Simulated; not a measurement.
# NiO2 (R-3m): notebook

Aim: see how the results for NiO2 move with the level of theory and the settings. Levels: r2SCAN, LDA. Tasks: band structure, single point, equation of state.

Program: an electronic-structure code. These are calculated values, not measurements. Logs are shortened: lines on timing, memory, paths and dates and some standing lists are left out, and cuts for length are marked.

### 1 The structure

It takes space group R-3m (No. 166, trigonal). The conventional cell has a = 2.804 Å, b = 2.804 Å, c = 20.923 Å, α = 90.00°, β = 90.00°, γ = 120.00°. Ni (site symmetry -3m) has 6 O at 1.88 Å as nearest neighbours. Around O (site symmetry 3m) lie 3 Ni at 1.88 Å.

The cell comes from a database or a generator and needn't be the stable form of this composition.

### 2 Band structure, r2SCAN, collinear spin, ferromagnetic start

input.yaml

```yaml
crystal:
  lattice:
    - [1.4021288975, 0.8095194964, 6.9742947559]
    - [-1.4021288975, 0.8095194964, 6.9742947559]
    - [0.0, -1.6190389928, 6.9742947559]
  atoms:
    - { symbol: Ni, position: [0.0, 0.0, 0.0], spin: 1.0 }
    - { symbol: O, position: [0.378789, 0.378789, 0.378789] }
    - { symbol: O, position: [0.621211, 0.621211, 0.621211] }
hamiltonian:
  xc: r2scan
  pseudopotentials: { kind: paw }
magnetization:
  spin_polarized: true
kpoints:
  mp_grid: { grid: [11, 11, 11] }
  band_path:
    path:
      - [[0.0, 0.0, 0.0], [0.5, 0.0, 0.0], [0.5, 0.175648454, -0.175648454]]
      - [[0.824351546, 0.5, 0.175648454], [0.5, 0.5, 0.5], [0.0, 0.0, 0.0], [0.337824227, 0.0, -0.337824227]]
      - [[0.662175773, 0.337824227, 0.0], [0.5, 0.5, 0.0], [0.662175773, 0.662175773, 0.175648454], [0.5, 0.5, 0.5]]
      - [[0.5, 0.0, 0.0], [0.824351546, 0.337824227, 0.337824227]]
    npoints: 14
scf:
  occupations: { method: fermi_dirac, width: 0.05 }
  n_extra_bands: 7
output:
  forces: true
  stress: true
  eigenvalues: true
  fatbands: true
  write_density: true
  write_potential: true
  elf: true
  volumetric_format: npy
```

Potentials or basis: built-in PAW.

Command:

```console
dft run input.yaml --threads 2 --pin off --max-ram 5632MiB --backend cpu --events-out ev --progress --plain --runs-dir out
```

What it wrote:

```text
Warning: RAYON_NUM_THREADS=2 ignored (pool sized by the plan → 2); use --threads N
basis.fft_grid_basis auto: the FFT boxes are laid along the combinations [[1, -1, 0], [0, 1, 0], [0, -1, 1]] of the cell's own vectors, 2.804, 7.160 and 2.804 Å long. The dense box has 24×54×24 points. Along the cell's own vectors, as sized, it would have 54×54×54, 5.06 times as many. Of the 12 symmetry operations that the crystal satisfies within crystal.symmetry.tolerance (time reversal apart; of a slab, those that keep its plane) the dense box along the cell's own vectors carries 12, and the one as laid loses 8 of those. basis.fft_grid_basis: typed keeps the cell's own vectors: state it where this run's energies or levels are differenced outside the engine with another run's, or held beside a run that keeps those vectors. Those combinations have planes normal to reciprocal vector 3, as the cell's own vectors have. Each planar average written beside output.write_density, output.write_potential has a row for each plane of the box: 24. The volumetric files lie along those combinations, not along the cell's own vectors: a cube or XSF file states them, and fields.json those of NumPy files.
scf.n_extra_bands = 7 over 15 filled bands (N_el = 30.0): the run solves 22 bands
Engine: dft, x86_64-unknown-linux-gnu
Pseudopotentials: kind: paw
Pseudopotential: Ni, paw, valence charge 18, recommended cutoff 500 eV (meta_gga), Ni.paw
Pseudopotential: O, paw, valence charge 6, recommended cutoff 500 eV (meta_gga), O.paw
Functional definition: r2SCAN
  parameter k0 = 0.174
  parameter k1 = 0.065
  parameter a1 = 4.9479
  exchange = r2scan_x(k0 = k0, k1 = k1, a1 = a1)
  correlation = r2scan_c
Crystal: 3 atoms, lattice volume = 47.497 Å³
Basis set: ecut = 500 eV, 1189 PW (Γ), FFT grids on a1−a2, a2, −a2+a3, exchange–correlation on 96×216×96 points (64 copies of the dense FFT grid, shifted against one another)
Bands: 22, of which v1, the nominal top of the filled ones, is band 15 counted from 1 (14 counted from 0)
Symmetry: 12 space group operations
Space group: R-3m (ITA 166), of the structure as read, at distance tolerance 3.6e-5 Å
Magnetic group: BNS 166.97 (UNI 1327), of the structure as read, at distance tolerance 3.6e-5 Å
k-points: 146 of 1331
Non-local potential: Ni, projectors of the file, l = 0: 3, l = 1: 2, l = 2: 3, l = 3: 1
Non-local potential: O, projectors of the file, l = 0: 2, l = 1: 2, l = 2: 1
PAW form: soft (Blöchl's): semilocal exchange-correlation on the pseudo side does not see the compensation charge
PAW frozen core: Ni, regenerated for the run's functional (the file was generated under x = pbe(κ = 0.804, μ = 0.2195149727645171), c = pbe(β = 0.06672455060314922))
PAW frozen core: O, regenerated for the run's functional (the file was generated under x = pbe(κ = 0.804, μ = 0.2195149727645171), c = pbe(β = 0.06672455060314922))
PAW one-centre angular grid: Ni, 590 points (default); XC on 160 Gauss nodes
PAW one-centre angular grid: O, 302 points (default); XC on 160 Gauss nodes
Initial density: superposition of atomic densities (chi_scale 0.1, normalization cell, long waves kept (reshape's long-wave potential 0.55 eV rms))
Starting moments: Σ|m| = 1 μB on 1 of 3 sites
Initial wavefunctions: pseudopotential atomic-orbital guess
Functional: x = r2scan, c = r2scan; τ floored in thin density (d = 2e-4 eV/Å³)
SCF iter   1: F=—  HF=-6978.009797 eV  |F-HF|=—  |Δ(HF+E_count)|=         —  Δρ=1.13e-1 (↑5.28e-2 ↓1.13e-1)  dr2=8.99e0  dr2_τ=3.10e-2  dr2_m=7.55e-1  M=0.004 μB ∫|m|=0.710 μB  β_m=0.30  ethr=3.10e-3  ⟨swp⟩=6.6  Hψ=32759  notcnv=0  defer=21
Mixer restart at iter 1: flushing history
[... 22 lines left out ...]
this state was not tested for a lower state beside it, because the mixer in use, unlike msr1, does not test its closes by its own steps (another_mixer; see scf.mixing.algorithm and scf.lower_state_search)
NSCF: frozen V_eff on 130 k-points
SCF converged after 17 iterations
Magnetization: -0.0000 μB (15.0000 up, 15.0000 down)
Absolute magnetization: 0.0000 μB (∫|ρ↑−ρ↓|, with the PAW one-centre terms)
Spin contamination: 0.0000 ħ² per cell (⟨S²⟩ above its minimum at these occupations)
Per-site moments (μB) at R_I (Å): [(1.2205689064317093e-6, 0.7745569663953489), (-2.5972472737172053e-8, 0.7745569663953489), (-2.5972472813429543e-8, 0.7745569663953493)]
Free energy (F): -6979.856696 eV
Harris-Foulkes:  -6979.856696 eV  (|F-HF|=3.37e-11)
Internal energy: -6979.856696 eV  (E = F + TS)
E sigma→0 (E₀):  -6979.856696 eV
Fermi energy:    2.150735 eV
--- Per-component energies (eV) ---
  E_band       = -699.532129
  E_kinetic    = 623.659487
  E_local      = -9967.498826  (includes V_loc(G=0)·N_el)
  E_nonlocal   = 723.925806
  E_hartree    = 4416.824092
  E_xc         = -223.959567
  E_vxc        = -326.020207  (∫ρ·V_xc dr)
  E_paw        = -1950.778004  (= ΣΔE_a)
  E_vpaw       = -609.470690  (= ΣTr[D̂ρ^β])
  E_aug_tail   = 0.002387  (compensation charges beyond the density's cutoff)
  E_vtau       = 22.221741  (kinetic-family band-sum trace: ∫τ·v_τ [+ j·A + Jᵃ·Aᵃ] dr)
  E_ewald      = -601.668119
  E_core_change = -0.363950  (= ΣΔE_core)
  E_smearing   = -0.000000  (= −TS)
  E_closure    = -0.000000  (closes the sum)
  Σ components = -6979.856696   (vs F -6979.856696, Δ=0.00e0)
--- Forces (eV/Å), atoms counted from 1 ---
  atom   1  Ni     0.00000000     0.00000000     0.00000000
  atom   2  O      0.00000000    -0.00000000    -0.46590695
  atom   3  O      0.00000000     0.00000000     0.46590695
  max |Σ_I F_I| component: 1.67e-16 eV/Å
--- Stress (GPa, compression-positive) ---
       -4.952503      -0.000000       0.000000
        0.000000      -4.952503      -0.000000
        0.000000      -0.000000      -3.020881
  P = ⅓ Tr σ = -4.3086 GPa (-43.086 kbar)
--- Band table (eV; the first three rows and the last of 292) ---
  k-point 0 ↑: bands = ["-106.3160", "-65.2622", "-65.2622", "-65.0186", "-18.8001", "-16.5758", "-3.9517", "-3.8155", "-3.8155", "-0.7902", "-0.7902", "0.3343", "0.6249", "0.6249", "1.1169", "4.1434", "4.1434", "9.3203", "12.8148", "12.9253", "16.1955", "22.3679"]
  k-point 1 ↑: bands = ["-106.3157", "-65.2660", "-65.2631", "-65.0180", "-18.6944", "-16.5786", "-3.8938", "-3.8357", "-3.7420", "-1.0373", "-0.9670", "0.3319", "0.5127", "0.7147", "1.2269", "3.8714", "4.0886", "9.6146", "13.0342", "13.2973", "16.4615", "21.5521"]
  k-point 2 ↑: bands = ["-106.3148", "-65.2764", "-65.2656", "-65.0165", "-18.3971", "-16.5908", "-4.0422", "-3.5426", "-3.5238", "-1.7953", "-1.3053", "0.0544", "0.7804", "0.8376", "1.1972", "3.2988", "3.9872", "10.3822", "13.6605", "14.1561", "17.2204", "19.9440"]
  k-point 145 ↓: bands = ["-106.3157", "-65.2660", "-65.2631", "-65.0180", "-18.6942", "-16.5791", "-3.8945", "-3.8257", "-3.7420", "-1.0373", "-0.9670", "0.3320", "0.4714", "0.7148", "1.2429", "3.8694", "4.0885", "10.3039", "11.2580", "14.2590", "16.8358", "21.5721"]
```

bands.tsv:

```text
# k_distance	band_0_up	band_1_up	band_2_up	band_3_up	band_4_up	band_5_up	band_6_up	band_7_up	band_8_up	band_9_up	band_10_up	band_11_up	band_12_up	band_13_up	band_14_up	band_15_up	band_16_up	band_17_up	band_18_up	band_19_up	band_20_up	band_21_up	band_0_dn	band_1_dn	band_2_dn	band_3_dn	band_4_dn	band_5_dn	band_6_dn	band_7_dn	band_8_dn	band_9_dn	band_10_dn	band_11_dn	band_12_dn	band_13_dn	band_14_dn	band_15_dn	band_16_dn	band_17_dn	band_18_dn	band_19_dn	band_20_dn	band_21_dn
[... 152 lines left out ...]
7.949127	-108.462443	-67.461397	-67.424617	-67.162102	-19.163783	-19.051681	-7.186380	-5.243549	-5.161181	-4.362178	-3.205118	-2.632243	-2.441812	-2.302755	-1.819443	1.318351	1.890929	12.381817	13.281227	13.521261	15.149703	15.455030	-108.462439	-67.461399	-67.424618	-67.162091	-19.163782	-19.051680	-7.186380	-5.243543	-5.161181	-4.362183	-3.205114	-2.632247	-2.441816	-2.302760	-1.819439	1.318349	1.890939	12.381817	13.281225	13.521264	15.149706	15.455033
```

rho_z.tsv:

```text
# z_ang	rho[e/angstrom^3]	rho_spin[e/angstrom^3]
# format = dft-planar-average/11
# lattice	1.402128897	0.809519496	6.974294756
# lattice	-1.402128897	0.809519496	6.974294756
# lattice	0.000000000	-1.619038993	6.974294756
# sites	3
# site	28	0.000000000	0.000000000	0.000000000
# site	8	0.000000000	0.000000000	7.925358409
# site	8	0.000000000	0.000000000	12.997525859
0.000000	1.286864e0	6.028781e-8
0.298323	1.192506e0	3.313558e-8
0.596646	9.656266e-1	-2.911789e-8
0.894969	7.207218e-1	-8.569081e-8
1.193292	5.404343e-1	-1.084990e-7
1.491615	4.455643e-1	-1.011803e-7
[... 16 lines left out ...]
6.563108	9.656266e-1	-2.911789e-8
6.861431	1.192506e0	3.313558e-8
```

It took 74 s on 2 threads of Intel Xeon at 2.70GHz, shared host; peak memory 0.73 GiB.

Results:

```
Free energy             : -6979.8567 eV
Pressure                : -4.3 GPa
Largest force           : 0.466 eV/Å
Band gap on the k mesh  : 1.77 eV, indirect (least direct gap 2.02 eV)
Band gap along the path : 1.77 eV, indirect (least direct gap 1.99 eV)
Net moment              : 0.00 μB per cell
Absolute moment         : 0.00 μB per cell
```

Forces in eV/Å, atoms in the order of the input:
```
Ni   0.000  0.000  0.000
O    0.000  0.000 -0.466
O    0.000  0.000  0.466
```

Stress tensor (GPa, compression positive):
```
-4.95  0.00  0.00
 0.00 -4.95  0.00
 0.00  0.00 -3.02
```

Levels at the corners of the path, in eV from the valence-band top:
Spin up:
| point | band 11 | band 12 | band 13 | band 14 | band 15 | band 16 | band 17 | band 18 | band 19 | band 20 |
| --- | --- | --- | --- | --- | --- | --- | --- | --- | --- | --- |
| Γ | -2.05 | -0.93 | -0.63 | -0.63 | -0.14 | 2.88 | 2.88 | 8.06 | 11.55 | 11.67 |
| L | -2.30 | -1.76 | -1.53 | -1.44 | -0.93 | 2.22 | 2.78 | 13.32 | 13.74 | 14.73 |
| B1 | -3.03 | -2.40 | -1.80 | -0.72 | -0.64 | 2.14 | 2.16 | 15.27 | 15.67 | 16.25 |
| B | -3.03 | -2.40 | -1.80 | -0.72 | -0.64 | 2.14 | 2.16 | 15.27 | 15.67 | 16.25 |
| Z | -2.05 | -0.97 | -0.63 | -0.63 | -0.13 | 2.88 | 2.88 | 8.86 | 9.61 | 12.59 |
| Γ | -2.05 | -0.93 | -0.63 | -0.63 | -0.14 | 2.88 | 2.88 | 8.06 | 11.55 | 11.67 |
| X | -3.03 | -2.40 | -1.80 | -0.70 | -0.66 | 2.14 | 2.15 | 15.39 | 15.61 | 16.25 |
| Q | -3.03 | -2.40 | -1.80 | -0.70 | -0.66 | 2.14 | 2.15 | 15.39 | 15.61 | 16.25 |
| F | -2.30 | -1.76 | -1.53 | -1.43 | -0.93 | 2.21 | 2.78 | 13.51 | 14.06 | 14.31 |
| P1 | -2.31 | -1.74 | -1.55 | -1.41 | -0.93 | 2.21 | 2.78 | 13.27 | 14.17 | 14.41 |
| Z | -2.05 | -0.97 | -0.63 | -0.63 | -0.13 | 2.88 | 2.88 | 8.86 | 9.61 | 12.59 |
| L | -2.30 | -1.76 | -1.53 | -1.44 | -0.93 | 2.22 | 2.78 | 13.32 | 13.74 | 14.73 |
| P | -2.31 | -1.74 | -1.55 | -1.41 | -0.93 | 2.21 | 2.78 | 13.27 | 14.17 | 14.41 |
Spin down:
```
point  band 11  band 12  band 13  band 14  band 15  band 16  band 17  band 18  band 19  band 20
    Γ    -2.05    -0.93    -0.63    -0.63    -0.14     2.88     2.88     8.06    11.55    11.67
    L    -2.30    -1.76    -1.53    -1.44    -0.93     2.22     2.78    13.32    13.74    14.73
   B1    -3.03    -2.40    -1.80    -0.72    -0.64     2.14     2.16    15.27    15.67    16.25
    B    -3.03    -2.40    -1.80    -0.72    -0.64     2.14     2.16    15.27    15.67    16.25
    Z    -2.05    -0.97    -0.63    -0.63    -0.13     2.88     2.88     8.86     9.61    12.59
    Γ    -2.05    -0.93    -0.63    -0.63    -0.14     2.88     2.88     8.06    11.55    11.67
    X    -3.03    -2.40    -1.80    -0.70    -0.66     2.14     2.15    15.39    15.61    16.25
    Q    -3.03    -2.40    -1.80    -0.70    -0.66     2.14     2.15    15.39    15.61    16.25
    F    -2.30    -1.76    -1.53    -1.43    -0.93     2.21     2.78    13.51    14.06    14.31
   P1    -2.31    -1.74    -1.55    -1.41    -0.93     2.21     2.78    13.27    14.17    14.41
    Z    -2.05    -0.97    -0.63    -0.63    -0.13     2.88     2.88     8.86     9.61    12.59
    L    -2.30    -1.76    -1.53    -1.44    -0.93     2.22     2.78    13.32    13.74    14.73
    P    -2.31    -1.74    -1.55    -1.41    -0.93     2.21     2.78    13.27    14.17    14.41
```

Caveat: the magnetic or orbital state may not be the lowest; the PAW data sets come from PBE, with cores solved anew for the run's functional, which leaves a small shift of forces and pressure; the starting moments weren't kept.

### 3 Single point, LDA, collinear spin, ferromagnetic start, 14.88 Å³/atom (volume scaled by 0.94)

input.yaml

```yaml
crystal:
  lattice:
    - [1.3735059906, 0.7929940534, 6.831922261]
    - [-1.3735059906, 0.7929940534, 6.831922261]
    - [0.0, -1.5859881068, 6.831922261]
  atoms:
    - { symbol: Ni, position: [0.0, 0.0, 0.0], spin: 1.0 }
    - { symbol: O, position: [0.378789, 0.378789, 0.378789] }
    - { symbol: O, position: [0.621211, 0.621211, 0.621211] }
hamiltonian:
  xc: lda
  pseudopotentials: { kind: paw }
magnetization:
  spin_polarized: true
kpoints:
  mp_grid: { grid: [11, 11, 11] }
scf:
  occupations: { method: fermi_dirac, width: 0.05 }
output:
  forces: true
  stress: true
  eigenvalues: true
```

Potentials or basis: built-in PAW.

Command:

```console
dft run input.yaml --threads 2 --pin off --max-ram 5632MiB --backend cpu --events-out ev --progress --plain --runs-dir out
```

What it wrote:

```text
Warning: RAYON_NUM_THREADS=2 ignored (pool sized by the plan → 2); use --threads N
basis.fft_grid_basis auto: the FFT boxes are laid along the combinations [[1, 0, -1], [0, 1, -1], [0, 0, 1]] of the cell's own vectors, 2.747, 2.747 and 7.014 Å long. The dense box has 20×20×48 points. Along the cell's own vectors, as sized, it would have 48×48×48, 5.76 times as many. Of the 12 symmetry operations that the crystal satisfies within crystal.symmetry.tolerance (time reversal apart; of a slab, those that keep its plane) the dense box along the cell's own vectors carries 12, and the one as laid loses 8 of those. basis.fft_grid_basis: typed keeps the cell's own vectors: state it where this run's energies or levels are differenced outside the engine with another run's, or held beside a run that keeps those vectors.
[... 2 set-up lines as earlier in the session ...]
Pseudopotential: Ni, paw, valence charge 18, recommended cutoff 420 eV (normal), Ni.paw
Pseudopotential: O, paw, valence charge 6, recommended cutoff 420 eV (normal), O.paw
Functional definition: SPW92
  exchange = slater_x
  correlation = pw_c
Crystal: 3 atoms, lattice volume = 44.647 Å³
Basis set: ecut = 420 eV, 881 PW (Γ), FFT grids on a1−a3, a2−a3, a3
Bands: 20, of which v1, the nominal top of the filled ones, is band 15 counted from 1 (14 counted from 0)
[... 1 set-up line as earlier in the session ...]
Space group: R-3m (ITA 166), of the structure as read, at distance tolerance 3.5e-5 Å
Magnetic group: BNS 166.97 (UNI 1327), of the structure as read, at distance tolerance 3.5e-5 Å
k-points: 146 of 1331
[... 3 set-up lines as earlier in the session ...]
PAW frozen core: Ni, regenerated for the run's functional, and the local potential with it (the file was generated under x = pbe(κ = 0.804, μ = 0.2195149727645171), c = pbe(β = 0.06672455060314922))
PAW frozen core: O, regenerated for the run's functional, and the local potential with it (the file was generated under x = pbe(κ = 0.804, μ = 0.2195149727645171), c = pbe(β = 0.06672455060314922))
PAW one-centre angular grid: Ni, 590 points (default); XC on 64 Gauss nodes
PAW one-centre angular grid: O, 110 points (default); XC on 64 Gauss nodes
Initial density: superposition of atomic densities (chi_scale 0.1, normalization cell, long waves kept (reshape's long-wave potential 0.53 eV rms))
Starting moments: Σ|m| = 1 μB on 1 of 3 sites
[... 1 set-up line as earlier in the session ...]
Functional: x = slater, c = lda
SCF iter   1: F=—  HF=-6879.903667 eV  |F-HF|=—  |Δ(HF+E_count)|=         —  Δρ=1.26e-1 (↑4.49e-2 ↓1.26e-1)  dr2=6.27e0  dr2_m=1.86e0  M=0.000 μB ∫|m|=0.086 μB  β_m=0.30  ethr=3.10e-3  ⟨swp⟩=6.5  Hψ=30144  notcnv=0
Mixer restart at iter 1: flushing history
preconditioner: auto → none  [insulator: Δε(μ)=1.366 eV  Ē_g=14.179 eV  σ=0.050 eV  W_gap=1.00  n_scr=4 (ndim 8)  ℏωp=26.1 eV  f_vac=0.399  D(μ)=0.00/eV (n_scr^D=0)  ε∞_Penn≈4.4]
SCF iter   2: F=—  HF=-6881.623527 eV  |F-HF|=—  |Δ(HF+E_count)|=    1.72e0  Δρ=9.54e-2 (↑9.54e-2 ↓3.96e-2)  dr2=2.26e0  dr2_m=9.57e-1  M=0.000 μB ∫|m|=0.062 μB  β_m=0.29  ethr=3.10e-3  ⟨swp⟩=3.9  Hψ=16262  notcnv=0  defer=34
[... 13 lines left out ...]
SCF converged after 12 iterations
Magnetization: -0.0000 μB (15.0000 up, 15.0000 down)
Absolute magnetization: 0.0000 μB (∫|ρ↑−ρ↓|, with the PAW one-centre terms)
Spin contamination: 0.0000 ħ² per cell (⟨S²⟩ above its minimum at these occupations)
Per-site moments (μB) at R_I (Å): [(4.3683922452846113e-7, 0.7587452446838452), (-2.87926047704886e-7, 0.7587452446838453), (-2.8792604767364495e-7, 0.7587452446838452)]
Free energy (F): -6880.967697 eV
Harris-Foulkes:  -6880.967697 eV  (|F-HF|=9.97e-9)
Internal energy: -6880.967696 eV  (E = F + TS)
E sigma→0 (E₀):  -6880.967696 eV
Entropy (-TS):   -0.000001 eV (-0.000 meV/atom)
Fermi energy:    2.967179 eV
--- Per-component energies (eV) ---
  E_band       = -650.119710
  E_kinetic    = 624.704259
  E_local      = -9962.083887  (includes V_loc(G=0)·N_el)
  E_nonlocal   = 728.593777
  E_hartree    = 4415.273507
  E_xc         = -228.805851
  E_vxc        = -294.932811  (∫ρ·V_xc dr)
  E_paw        = -1845.076125  (= ΣΔE_a)
  E_vpaw       = -576.945092  (= ΣTr[D̂ρ^β])
  E_aug_tail   = 0.005121  (compensation charges beyond the density's cutoff)
  E_ewald      = -614.206463
  E_core_change = 0.627963  (= ΣΔE_core)
  E_smearing   = -0.000001  (= −TS)
  E_closure    = 0.000000  (closes the sum)
  Σ components = -6880.967697   (vs F -6880.967697, Δ=0.00e0)
--- Forces (eV/Å), atoms counted from 1 ---
  atom   1  Ni    -0.00000000     0.00000000     0.00000000
  atom   2  O      0.00000000    -0.00000000    -0.12236103
  atom   3  O      0.00000000     0.00000000     0.12236103
  max |Σ_I F_I| component: 2.78e-17 eV/Å
--- Stress (GPa, compression-positive) ---
        0.408914       0.000000       0.000000
        0.000000       0.408914      -0.000000
        0.000000      -0.000000      -0.866908
  P = ⅓ Tr σ = -0.0164 GPa (-0.164 kbar)
--- Band table (eV; the first three rows and the last of 292) ---
  k-point 0 ↑: bands = ["-101.0841", "-61.9505", "-61.9505", "-61.6769", "-17.3778", "-14.7401", "-3.4979", "-3.4979", "-3.3783", "0.1792", "0.1792", "0.8682", "1.2702", "1.2702", "2.2169", "4.8086", "4.8086", "9.3635", "12.8543", "13.2903"]
  k-point 1 ↑: bands = ["-101.0836", "-61.9558", "-61.9518", "-61.6762", "-17.2557", "-14.7459", "-3.5727", "-3.4256", "-3.2552", "-0.2123", "-0.0719", "1.0457", "1.1662", "1.4543", "2.2797", "4.5130", "4.7366", "9.6463", "13.1185", "13.6085"]
  k-point 2 ↑: bands = ["-101.0822", "-61.9701", "-61.9552", "-61.6740", "-16.9103", "-14.7670", "-3.7078", "-3.2317", "-2.9167", "-1.1846", "-0.4896", "0.9612", "1.4968", "1.6462", "2.2461", "3.8873", "4.6007", "10.3876", "13.7406", "14.4274"]
  k-point 145 ↓: bands = ["-101.0836", "-61.9558", "-61.9518", "-61.6762", "-17.2553", "-14.7466", "-3.5740", "-3.4257", "-3.2398", "-0.2126", "-0.0718", "1.0041", "1.1532", "1.4545", "2.3030", "4.5104", "4.7364", "10.2685", "11.5361", "14.2844"]
```

It took 16 s on 2 threads of Intel Xeon at 2.70GHz, shared host; peak memory 0.5 GiB.

Results:

```yaml
Free_energy: -6880.9677 eV
Pressure: 0.0 GPa
Largest_force: 0.122 eV/Å
Band_gap_on_the_k_mesh: 1.29 eV, indirect (least direct gap 1.59 eV)
Net_moment: 0.00 μB per cell
Absolute_moment: 0.00 μB per cell
```

Caveat: odd divisions of the mesh miss points on the zone boundary, where band edges often lie, so the gap on the mesh can be too wide; the pressure holds a Pulay correction of +0.9 GPa for the finite cutoff; the PAW data sets come from PBE, with cores solved anew for the run's functional, which leaves a small shift of forces and pressure; the starting moments weren't kept.

[end of part 1 of 2]
